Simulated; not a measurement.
**FCI/STO-6G (accuracy low) run of FI (iodine monofluoride)**

What is the energy difference between two shapes of FI (iodine monofluoride) at FCI/STO-6G (accuracy low)? 

The calculation is run with an electronic-structure code.

### 1 The system as given

The species is FI (2 atoms), typed as a singlet with charge 0. As SMILES, `FI`. Geometry: the measured bond length.

Bond lengths: F1–I2 1.910 Å.

### 2 The energy at FCI/STO-6G (accuracy low)

input.yaml reads:

```yaml
crystal:
  periodic: [false, false, false]
  atoms:
    - {symbol: F, position_ang: [0.000000, 0.000000, 0.000000]}
    - {symbol: I, position_ang: [0.000000, 0.000000, 1.909759]}
basis:
  gaussian:
    orbitals: STO-6G.json
correlation:
  method: fci
  electrons: outside_noble_gas
accuracy: low
hamiltonian:
  pseudopotentials: {relativity: none}
```

The basis set STO-6G is read from a file made from the Basis Set Exchange's data (not shown).

Launch:

```
dft run input.yaml --threads 1 --pin off --max-ram 2610MiB --events-out events.jsonl --progress --plain --runs-dir runs
```

The program printed:

```text
Warning: RAYON_NUM_THREADS=1 ignored (pool sized by the plan → 1); use --threads N
Functional definition: HF
  name "HF"
  exchange = exact_x
  correlation = 0
377 factors; integrals over basis functions are off by at most 7.1e-8 eV
mean field evaluation 1: about -190057.8458 eV, gradient 9.2e0 eV
mean field evaluation 2: about -190057.9031 eV, gradient 9.3e0 eV
mean field evaluation 4: about -190058.4567 eV, gradient 2.8e-1 eV
mean field evaluation 8: about -190058.4565 eV, gradient 2.9e-4 eV
mean field -190058.45652057 eV, -6984.5194508822 hartree, gradient 1.8e-6 eV, S^2 0.000000; 0 other end points of the search recorded, 0 dependent functions left out
24 core orbitals not correlated: weight in the atoms' cores, before any rotation towards them, 0.997 or more for the frozen orbitals, at most 0.003 for the correlated occupied ones
reference -190058.45652057 eV, -6984.5194508822 hartree; 7, 7 occupied and 1, 1 virtual orbitals, 377 factors
state -190059.62169963 eV, -6984.5622704227 hartree
Total energy: -190059.62169963 eV, -6984.5622704227 hartree
```

Run time: 0.74 s. Hardware: 1 thread of Arm Neoverse V2, shared host.

### 3 The distorted shape

input.yaml reads:

```yaml
crystal:
  periodic: [false, false, false]
  atoms:
    - {symbol: F, position_ang: [0.033449, 0.020715, 0.025983]}
    - {symbol: I, position_ang: [-0.018764, 0.020500, 1.945345]}
basis:
  gaussian:
    orbitals: STO-6G.json
correlation:
  method: fci
  electrons: outside_noble_gas
accuracy: low
hamiltonian:
  pseudopotentials: {relativity: none}
```

The basis set STO-6G is read from a file made from the Basis Set Exchange's data (not shown).

Launch:

```
dft run input.yaml --threads 1 --pin off --max-ram 2610MiB --events-out events.jsonl --progress --plain --runs-dir runs
```

The program printed:

```text
Warning: RAYON_NUM_THREADS=1 ignored (pool sized by the plan → 1); use --threads N
Functional definition: HF
  name "HF"
  exchange = exact_x
  correlation = 0
377 factors; integrals over basis functions are off by at most 6.8e-8 eV
mean field evaluation 1: about -190057.8519 eV, gradient 9.3e0 eV
mean field evaluation 2: about -190057.9084 eV, gradient 9.4e0 eV
mean field evaluation 4: about -190058.4733 eV, gradient 2.8e-1 eV
mean field evaluation 8: about -190058.4711 eV, gradient 3.0e-4 eV
mean field -190058.47111313 eV, -6984.5199871488 hartree, gradient 1.8e-6 eV, S^2 0.000000; 0 other end points of the search recorded, 0 dependent functions left out
24 core orbitals not correlated: weight in the atoms' cores, before any rotation towards them, 0.997 or more for the frozen orbitals, at most 0.003 for the correlated occupied ones
reference -190058.47111313 eV, -6984.5199871488 hartree; 7, 7 occupied and 1, 1 virtual orbitals, 377 factors
state -190059.66048366 eV, -6984.5636957097 hartree
Total energy: -190059.66048366 eV, -6984.5636957097 hartree
```

Run time: 0.75 s. Hardware: 1 thread of Arm Neoverse V2, shared host.

### 4 Results

Level: FCI/STO-6G (accuracy low), 24 core orbitals frozen.

| quantity | value |
| --- | --- |
| first shape: total energy | -6984.56227 Eh |
| first shape: correlation energy (24 core orbitals frozen) | -42.8 mEh |
| distorted shape: total energy | -6984.56370 Eh |
| distorted shape: correlation energy (24 core orbitals frozen) | -43.7 mEh |
| energy change with the atoms displaced | -0.039 eV |

With the atoms displaced the energy falls by 0.04 eV (0.9 kcal/mol). The first shape isn't relaxed at this level, so the change isn't measured from a minimum. The accuracy setting (first shape) is loose, so the last digits carry no meaning. Relativity is left out although the molecule holds a heavy atom. The accuracy setting (distorted shape) is loose, so the last digits carry no meaning.
